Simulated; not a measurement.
**AsF: one candidate structure**

Aim: relax AsF from this start, wurtzite type (P6_3mc, No. 186), and see where it ends.

Computed with an electronic-structure code (DFT PBE, scalar-relativistic, plane waves, PAW, unless a step's input says otherwise).

## (1) The starting structure

It takes space group P6_3mc (No. 186, hexagonal). Conventional cell: a = 3.680 Å, b = 3.680 Å, c = 5.893 Å, α = 90.00°, β = 90.00°, γ = 120.00°. As (site symmetry 3m) is surrounded by 4 F at 2.24 to 2.25 Å. F (site symmetry 3m) has 4 As at 2.24 to 2.25 Å as nearest neighbours.

Structure file:

```xyz
4
Lattice="3.6796 0.0000 0.0000 -1.8398 3.1866 0.0000 0.0000 0.0000 5.8928" Properties=species:S:1:pos:R:3 pbc="T T T"
As    0.0000    2.1244    0.0000
As    1.8398    1.0622    2.9464
F     0.0000    2.1244    2.2516
F     1.8398    1.0622    5.1980
```

This is candidate A: wurtzite type (P6_3mc, No. 186).

## (2) Quick check of gap, pressure and forces (candidate A)

Input file input.yaml:

```yaml
crystal:
  lattice:
    - [3.6796023337, 0.0, 0.0]
    - [-1.8398011668, 3.1866290968, 0.0]
    - [0.0, 0.0, 5.8927562454]
  atoms:
    - { symbol: As, position: [0.3333333333, 0.6666666667, 0.0] }
    - { symbol: As, position: [0.6666666667, 0.3333333333, 0.5] }
    - { symbol: F, position: [0.3333333333, 0.6666666667, 0.3821] }
    - { symbol: F, position: [0.6666666667, 0.3333333333, 0.8821] }
basis:
  ecutwfc: 420
kpoints:
  mp_grid: { grid: [6, 6, 4] }
hamiltonian:
  xc: pbe
scf:
  occupations: { method: gaussian, width: 0.1 }
  lower_state_search: "off"
output:
  forces: true
  stress: true
  eigenvalues: true
```

Launch:

```sh
> dft run input.yaml --threads 1 --pin off --max-ram 2560MiB --backend cpu --events-out ev --progress --plain --runs-dir out
```

Log (excerpt; [...] marks lines left out):

```text
Warning: RAYON_NUM_THREADS=1 ignored (pool sized by the plan → 1); use --threads N
[...]
Pseudopotentials: kind: paw
Pseudopotential: As, paw, valence charge 15, recommended cutoff 420 eV (normal), As.paw
Pseudopotential: F, paw, valence charge 7, recommended cutoff 420 eV (normal), F.paw
Functional definition: PBE
[...]
Crystal: 4 atoms, lattice volume = 69.096 Å³
Basis set: ecut = 420 eV, 1387 PW (Γ), exchange–correlation on 50×50×80 points (8 copies of the dense FFT grid, shifted against one another)
Bands: 27, of which v1, the nominal top of the filled ones, is band 22 counted from 1 (21 counted from 0)
Symmetry: 12 space group operations
Space group: P63mc (ITA 186), of the structure as read, at distance tolerance 4.1e-5 Å
[...]
SCF converged after 6 iterations
Free energy (F): -11323.165821 eV
[...]
E sigma→0 (E₀):  -11323.161212 eV
Entropy (-TS):   -0.009218 eV (-2.305 meV/atom)
Fermi energy:    8.000553 eV
[...]
--- Forces (eV/Å), atoms counted from 1 ---
  atom   1  As     0.00000000     0.00000000     0.13344985
  atom   2  As     0.00000000    -0.00000000     0.13344985
  atom   3  F      0.00000000    -0.00000000    -0.13358924
  atom   4  F      0.00000000     0.00000000    -0.13358924
[...]
--- Stress (GPa, compression-positive) ---
        9.573949      -0.000000       0.000000
       -0.000000       9.573949       0.000000
        0.000000       0.000000      12.197404
  P = ⅓ Tr σ = 10.4484 GPa (104.484 kbar)
--- Band table (eV; the first three rows and the last of 21) ---
[... band rows left out ...]
[...]
```

Run time: 3.2 s. Hardware: 1 thread of Arm Neoverse V2, shared host; peak memory 0.29 GiB.

From the probe: pressure 10.4 GPa, largest force 0.13 eV/Å, gap on this mesh none (metal). Stress or forces are large, so a loose relaxation on a coarse mesh comes first.

(Part 1 of 4 ends here.)
